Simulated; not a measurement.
**ThGe2 (MoSi2 type): from the first guess to the electronic structure**

Task: find the zero-pressure cell of ThGe2 (MoSi2 type) and describe its electrons. This structure was made by substitution into a known type, so it needn't be the compound's stable form.

Method: DFT LDA, scalar-relativistic, plane waves, PAW.

4 further runs of the same task are left out: 1 that didn't finish, 3 set aside as unsound or not needed.

**1. The starting structure**

Symmetry: I4/mmm, No. 139, tetragonal system. The conventional cell has a = 4.054 Å, b = 4.054 Å, c = 9.922 Å, α = 90.00°, β = 90.00°, γ = 90.00°. Th (site symmetry 4/mmm) is surrounded by 10 Ge at 3.30 to 3.33 Å. Ge (site symmetry 4mm) is surrounded by 5 Ge at 3.27 to 3.33 Å and 5 Th at 3.30 to 3.33 Å.

Structure file:

```xyz
3
Lattice="-2.0270 2.0270 4.9612 2.0270 -2.0270 4.9612 2.0270 2.0270 -4.9612" Properties=species:S:1:pos:R:3 pbc="T T T"
Th    0.0000    0.0000    0.0000
Ge    0.0000    0.0000    3.3270
Ge    0.0000    0.0000    6.5954
```

**2. At the starting volume (LDA, 6×6×6 mesh)**

Contents of input.yaml:

```yaml
crystal:
  lattice:
    - [-2.0269967918, 2.0269967918, 4.9611606232]
    - [2.0269967918, -2.0269967918, 4.9611606232]
    - [2.0269967918, 2.0269967918, -4.9611606232]
  atoms:
    - { symbol: Th, position: [0.0, 0.0, 0.0] }
    - { symbol: Ge, position: [0.3353, 0.3353, 0.0] }
    - { symbol: Ge, position: [0.6647, 0.6647, 0.0] }
basis:
  ecutwfc: 420
  ecutrho_ratio: 4
kpoints:
  mp_grid: { grid: [6, 6, 6] }
hamiltonian:
  xc: lda
scf:
  occupations: { method: gaussian, width: 0.05 }
output:
  forces: true
  stress: true
  eigenvalues: true
```

The run is started by

```bash
> dft run input.yaml --threads 4 --pin off --max-ram 4096MiB --backend cpu --events-out ev --progress --plain --runs-dir out
```

The program printed, cut to the lines that bear on the results:

```text
Warning: RAYON_NUM_THREADS=4 ignored (pool sized by the plan → 4); use --threads N
[...]
Pseudopotentials: kind: paw
Pseudopotential: Th, paw, valence charge 12, recommended cutoff 420 eV (normal), Th.paw
Pseudopotential: Ge, paw, valence charge 14, recommended cutoff 420 eV (normal), Ge.paw
Functional definition: SPW92
[...]
Crystal: 3 atoms, lattice volume = 81.536 Å³
Basis set: ecut = 420 eV, 1621 PW (Γ)
Bands: 24, of which v1, the nominal top of the filled ones, is band 20 counted from 1 (19 counted from 0)
Symmetry: 16 space group operations
Space group: I4/mmm (ITA 139), of the structure as read, at distance tolerance 4.3e-5 Å
k-points: 30 of 216
[...]
SCF iter   7: F=-21303.760232 eV  HF=-21303.760232 eV  |F-HF|=7.64e-10  |Δ(HF+E_count)|=   1.21e-8  Δρ=2.36e-6  dr2=6.09e-9  ethr=2.50e-10  ⟨swp⟩=5.2  Hψ=3054  notcnv=0
[...]
SCF converged after 7 iterations
Free energy (F): -21303.760232 eV
[...]
E sigma→0 (E₀):  -21303.756269 eV
Entropy (-TS):   -0.007925 eV (-2.642 meV/atom)
Fermi energy:    10.227703 eV
[...]
--- Forces (eV/Å), atoms counted from 1 ---
  atom   1  Th    -0.00000000     0.00000000     0.00000000
  atom   2  Ge    -0.00000000    -0.00000000    -0.11374465
  atom   3  Ge     0.00000000    -0.00000000     0.11374465
[...]
--- Stress (GPa, compression-positive) ---
      -11.781418       0.000000       0.000000
        0.000000     -11.781418      -0.000000
        0.000000       0.000000     -14.304895
  P = ⅓ Tr σ = -12.6226 GPa (-126.226 kbar)
--- Band table (eV; the first three rows and the last of 30) ---
[... band rows left out ...]
[...]
```

It took 1.4 s on 4 threads of an x86-64 CPU, shared host; peak memory 0.47 GiB.

In short: volume 27.179 Å³/atom, pressure -12.62 GPa, a metal on this mesh.

**3. Shape and atoms relaxed at this volume (LDA, 6×6×6 mesh)**

input.yaml: that of step 2 with these lines changed.

```diff
@@ -22 +22,5 @@
   eigenvalues: true
+relax:
+  f_tol: 0.04
+  max_steps: 40
+  cell: { stress_tol: 0.4, fix: [volume] }
```

The run is started by

```bash
> dft run input.yaml --threads 4 --pin off --max-ram 4096MiB --backend cpu --events-out ev --progress --plain --runs-dir out
```

The program printed:

```text
Warning: RAYON_NUM_THREADS=4 ignored (pool sized by the plan → 4); use --threads N
Engine: dft, x86_64-unknown-linux-gnu
[... 4 set-up lines as earlier in the session ...]
  exchange = slater_x
  correlation = pw_c
Crystal: 3 atoms, lattice volume = 81.536 Å³
Basis set: ecut = 420 eV, 1621 PW (Γ)
Bands: 24, of which v1, the nominal top of the filled ones, is band 20 counted from 1 (19 counted from 0)
[... 2 set-up lines as earlier in the session ...]
k-points: 30 of 216
Non-local potential: Th, projectors of the file, l = 0: 3, l = 1: 2, l = 2: 2, l = 3: 3
Non-local potential: Ge, projectors of the file, l = 0: 2, l = 1: 2, l = 2: 3, l = 3: 1
PAW form: soft (Blöchl's): semilocal exchange-correlation on the pseudo side does not see the compensation charge
PAW frozen core: Th, regenerated for the run's functional, and the local potential with it (the file was generated under x = pbe(κ = 0.804, μ = 0.2195149727645171), c = pbe(β = 0.06672455060314922))
PAW frozen core: Ge, regenerated for the run's functional, and the local potential with it (the file was generated under x = pbe(κ = 0.804, μ = 0.2195149727645171), c = pbe(β = 0.06672455060314922))
PAW one-centre angular grid: Th, 590 points (default); XC on 64 Gauss nodes
PAW one-centre angular grid: Ge, 590 points (default); XC on 64 Gauss nodes
Initial density: superposition of atomic densities (neutral atoms: chi_scale 0, normalization atom), corrected by the library's trained network
Initial wavefunctions: pseudopotential atomic-orbital guess
Functional: x = slater, c = lda
SCF iter   1: F=—  HF=-21303.765460 eV  |F-HF|=—  |Δ(HF+E_count)|=         —  Δρ=4.92e-3  dr2=1.74e-2  ethr=1.77e-3  ⟨swp⟩=4.7  Hψ=2682  notcnv=0
preconditioner: auto → Kerker (q_TF=auto, 2.423 Å⁻¹)  [metal: Δε(μ)=0.015 eV  Ē_g=17.689 eV  σ=0.050 eV  W_gap=0.17  n_scr=14 (ndim 8)  ℏωp=25.3 eV  f_vac=0.000  D(μ)=6.81/eV (n_scr^D=78)]
SCF iter   2: F=—  HF=-21303.761247 eV  |F-HF|=—  |Δ(HF+E_count)|=   4.21e-3  Δρ=2.85e-3  dr2=6.11e-3  ethr=4.34e-5  ⟨swp⟩=1.6  Hψ=1044  notcnv=0
SCF iter   3: F=—  HF=-21303.760277 eV  |F-HF|=—  |Δ(HF+E_count)|=   9.71e-4  Δρ=4.74e-4  dr2=2.22e-4  ethr=1.53e-5  ⟨swp⟩=2.0  Hψ=891  notcnv=0
SCF iter   4: F=—  HF=-21303.760239 eV  |F-HF|=—  |Δ(HF+E_count)|=   3.80e-5  Δρ=2.20e-4  dr2=3.30e-5  ethr=5.55e-7  ⟨swp⟩=2.0  Hψ=1283  notcnv=0
SCF iter   5: F=—  HF=-21303.760232 eV  |F-HF|=—  |Δ(HF+E_count)|=   6.14e-6  Δρ=5.39e-5  dr2=2.13e-6  ethr=8.25e-8  ⟨swp⟩=2.0  Hψ=1181  notcnv=0
SCF iter   6: F=—  HF=-21303.760232 eV  |F-HF|=—  |Δ(HF+E_count)|=   6.44e-7  Δρ=1.15e-5  dr2=1.14e-7  ethr=5.32e-9  ⟨swp⟩=2.0  Hψ=1289  notcnv=0
SCF iter   7: F=-21303.760232 eV  HF=-21303.760232 eV  |F-HF|=7.64e-10  |Δ(HF+E_count)|=   1.21e-8  Δρ=2.36e-6  dr2=6.09e-9  ethr=2.50e-10  ⟨swp⟩=5.2  Hψ=3054  notcnv=0
SCF 1 converged in 7 iterations: F = -21303.760232 eV  dr2 = 6.09e-9
relax step   1: F+E_penalty+E_count = -21303.76023180 eV  Δ(F+E_penalty+E_count) = +0.000e0 eV  max|allowed force component| = 1.137e-1 eV/Å  Δτ_max = 0.0000 Å  P = -12.623 GPa  Ω = 81.536 Å³  fix = [volume]  reactions: volume -12.623 GPa  (7 SCF iters, dr2 threshold 1.00e-7 eV, accepted)
[... from here on, the SCF cycles and remarks between the steps are left out ...]
relax step   2: F+E_penalty+E_count = -21303.78712592 eV  Δ(F+E_penalty+E_count) = -2.689e-2 eV  max|allowed force component| = 2.862e-2 eV/Å  Δτ_max = 0.0235 Å  P = -12.473 GPa  Ω = 81.536 Å³  energy of the carried Pulay correction = +6.018e-18 eV  fix = [volume]  reactions: volume -12.473 GPa  (6 SCF iters, dr2 threshold 3.00e-7 eV, accepted)
relax step   3: F+E_penalty+E_count = -21303.89747636 eV  Δ(F+E_penalty+E_count) = -1.104e-1 eV  max|allowed force component| = 5.708e-1 eV/Å  Δτ_max = 0.0187 Å  P = -11.690 GPa  Ω = 81.536 Å³  energy of the carried Pulay correction = +9.026e-18 eV  fix = [volume]  reactions: volume -11.690 GPa  (7 SCF iters, dr2 threshold 3.00e-7 eV, accepted)
relax step   4: F+E_penalty+E_count = -21304.27743181 eV  Δ(F+E_penalty+E_count) = -3.800e-1 eV  max|allowed force component| = 1.183e0 eV/Å  Δτ_max = 0.1307 Å  P = -10.864 GPa  Ω = 81.536 Å³  energy of the carried Pulay correction = -4.513e-18 eV  fix = [volume]  reactions: volume -10.864 GPa  (7 SCF iters, dr2 threshold 3.00e-7 eV, accepted)
relax step   5: F+E_penalty+E_count = -21304.38554264 eV  Δ(F+E_penalty+E_count) = -1.081e-1 eV  max|allowed force component| = 1.982e0 eV/Å  Δτ_max = 0.1929 Å  P = -6.970 GPa  Ω = 81.536 Å³  energy of the carried Pulay correction = +6.018e-18 eV  fix = [volume]  reactions: volume -6.970 GPa  (7 SCF iters, dr2 threshold 3.00e-7 eV, accepted)
relax step   6: F+E_penalty+E_count = -21304.44931159 eV  Δ(F+E_penalty+E_count) = -6.377e-2 eV  max|allowed force component| = 1.095e0 eV/Å  Δτ_max = 0.1557 Å  P = -9.181 GPa  Ω = 81.536 Å³  fix = [volume]  reactions: volume -9.181 GPa  (7 SCF iters, dr2 threshold 3.00e-7 eV, accepted)
relax step   7: F+E_penalty+E_count = -21304.52206856 eV  Δ(F+E_penalty+E_count) = -7.276e-2 eV  max|allowed force component| = 3.632e-3 eV/Å  Δτ_max = 0.0755 Å  P = -9.144 GPa  Ω = 81.536 Å³  fix = [volume]  reactions: volume -9.144 GPa  (6 SCF iters, dr2 threshold 3.00e-7 eV, accepted)
relax step   8: F+E_penalty+E_count = -21304.52267402 eV  Δ(F+E_penalty+E_count) = -6.055e-4 eV  max|allowed force component| = 4.433e-3 eV/Å  Δτ_max = 0.0021 Å  P = -9.046 GPa  Ω = 81.536 Å³  energy of the carried Pulay correction = -6.018e-18 eV  fix = [volume]  reactions: volume -9.046 GPa  (5 SCF iters, dr2 threshold 3.00e-7 eV, accepted)
relax step   9: F+E_penalty+E_count = -21304.52634511 eV  Δ(F+E_penalty+E_count) = -3.671e-3 eV  max|allowed force component| = 5.178e-3 eV/Å  Δτ_max = 0.0000 Å  P = -8.923 GPa  Ω = 81.536 Å³  fix = [volume]  reactions: volume -8.923 GPa  stress off target by 8.43e-2 GPa on what of the cell is left free  SCF on the basis re-selected at this cell (its energy is not comparable with the rows above)  (6 SCF iters)
basis re-selected at this cell: Δ(F+E_penalty+E_count) = -3.671e-3 eV, ΔP = +0.123 GPa vs the last step (what re-selecting the basis moved, of the pressure what is left beyond the Pulay correction that the steps carried, after the strain that the cell walked since its last selection, with what the two solves' SCF thresholds leave and, on support functions, any second-order correction that the steps lacked; it is no measure of the basis error at this ecutwfc). The dense FFT grid was sized anew with the basis: this SCF ran on 36×36×36 points, the steps before it on 40×40×40, so part of this shift can come from that change (see relax.cell in the input reference). This SCF's stress stands 8.43e-2 GPa from its target on what of the cell is left free (relax.cell.stress_tol is 4.00e-1 GPa) and its largest allowed force component is 5.18e-3 eV/Å (relax.f_tol is 4.00e-2 eV/Å): within both
SCF converged after 6 iterations
Free energy (F): -21304.526345 eV
Harris-Foulkes:  -21304.526345 eV  (|F-HF|=5.09e-11)
Internal energy: -21304.523757 eV  (E = F + TS)
E sigma→0 (E₀):  -21304.525051 eV
Entropy (-TS):   -0.002588 eV (-0.863 meV/atom)
Fermi energy:    10.471196 eV
--- Per-component energies (eV) ---
  E_band       = -300.348664
  E_kinetic    = 443.669890
  E_local      = -5350.107754  (includes V_loc(G=0)·N_el)
  E_nonlocal   = 1001.738293
  E_hartree    = 2294.003893
  E_xc         = -534.452089
  E_vxc        = -306.167820  (∫ρ·V_xc dr)
  E_paw        = -15569.744783  (= ΣΔE_a)
  E_vpaw       = -677.489530  (= ΣTr[D̂ρ^β])
  E_aug_tail   = 0.000649  (compensation charges beyond the density's cutoff)
  E_ewald      = -3593.689387
  E_core_change = 4.057531  (= ΣΔE_core)
  E_smearing   = -0.002588  (= −TS)
  E_closure    = 0.000000  (closes the sum)
  Σ components = -21304.526345   (vs F -21304.526345, Δ=0.00e0)
--- Forces (eV/Å), atoms counted from 1 ---
  atom   1  Th     0.00000000     0.00000000    -0.00000000
  atom   2  Ge    -0.00000000     0.00000000     0.00517755
  atom   3  Ge    -0.00000000     0.00000000    -0.00517755
  max |Σ_I F_I| component: 2.78e-17 eV/Å
--- Stress (GPa, compression-positive) ---
       -8.880585       0.000000      -0.000000
        0.000000      -8.880585      -0.000000
        0.000000      -0.000000      -9.007064
  P = ⅓ Tr σ = -8.9227 GPa (-89.227 kbar)
--- Band table (eV; the first three rows and the last of 30) ---
  k-point 0: bands = ["-29.7051", "-13.9007", "-13.7732", "-13.7732", "-13.7401", "-13.7215", "-13.7119", "-13.7111", "-13.6525", "-13.6525", "-13.6077", "-7.4759", "-7.3618", "-7.3618", "-0.0692", "5.2234", "6.7057", "9.2837", "9.2837", "10.1543", "10.1543", "10.1652", "11.6424", "12.2594"]
  k-point 1: bands = ["-29.7025", "-13.9012", "-13.7743", "-13.7734", "-13.7393", "-13.7215", "-13.7139", "-13.7098", "-13.6527", "-13.6505", "-13.6056", "-7.4839", "-7.4390", "-7.4060", "0.3242", "4.8988", "6.8464", "8.4612", "8.6198", "9.5991", "10.3541", "11.2293", "12.0303", "12.2033"]
  k-point 2: bands = ["-29.6973", "-13.9020", "-13.7770", "-13.7738", "-13.7367", "-13.7214", "-13.7178", "-13.7071", "-13.6533", "-13.6469", "-13.6017", "-7.5466", "-7.4998", "-7.4936", "0.8007", "4.5878", "6.7295", "7.7648", "8.4049", "9.6704", "11.4446", "11.8762", "11.9707", "12.1333"]
  k-point 29: bands = ["-29.7034", "-13.9049", "-13.7776", "-13.7776", "-13.7288", "-13.7278", "-13.7231", "-13.7050", "-13.6457", "-13.6457", "-13.5956", "-7.6536", "-7.3891", "-7.3891", "0.8751", "3.3608", "8.8807", "9.1505", "9.1505", "9.5658", "11.7182", "11.9901", "11.9901", "12.0933"]
--- Relaxed structure (8 steps of the walk, 8 accepted, 1 SCFs on fresh bases) ---
  F+E_penalty+E_count = -21304.52634511 eV   max|allowed force component| = 5.178e-3 eV/Å   (the final SCF, on the basis selected at the relaxed cell)
  cell:  # Å, volume = 81.5360 Å³
    - [-2.2025970951447733, 2.2025970951447733, 4.201644329156022]
    - [2.2025970951447733, -2.2025970951447733, 4.201644329156022]
    - [2.2025970951447733, 2.2025970951447733, -4.201644329156022]
  atoms:
    - { symbol: Th, position: [-1.1655360561294712e-18, -1.1655360561294714e-18, -6.631182705655128e-35] }
    - { symbol: Ge, position: [0.35913255922503046, 0.35913255922503046, 4.859829763199642e-35] }
    - { symbol: Ge, position: [0.6408674407749695, 0.6408674407749695, 1.9374344234653668e-35] }
```

Wall time 11 s (4 threads of an x86-64 CPU, shared host); peak memory 0.5 GiB.

Step by step:

```
step  energy from step 1 (meV/atom)  largest force component (eV/Å)  pressure (GPa)  volume (Å³/atom)
   1                            0.0                           0.114          -12.62            27.179
   2                           -9.0                           0.029          -12.47            27.179
   3                          -45.7                           0.571          -11.69            27.179
   4                         -172.4                           1.183          -10.86            27.179
   5                         -208.4                           1.982           -6.97            27.179
   6                         -229.7                           1.095           -9.18            27.179
   7                         -253.9                           0.004           -9.14            27.179
   8                         -254.1                           0.004           -9.05            27.179
   9                         -255.4                           0.005           -8.92            27.179
```

Step 1 is the start. Step 9 repeats the geometry before it on a plane-wave basis chosen anew for the final cell, which shifts the energy by -1.2 meV/atom.

Result: volume 27.179 Å³/atom, pressure -8.92 GPa, no gap.

(Part 1 of 3 ends here.)
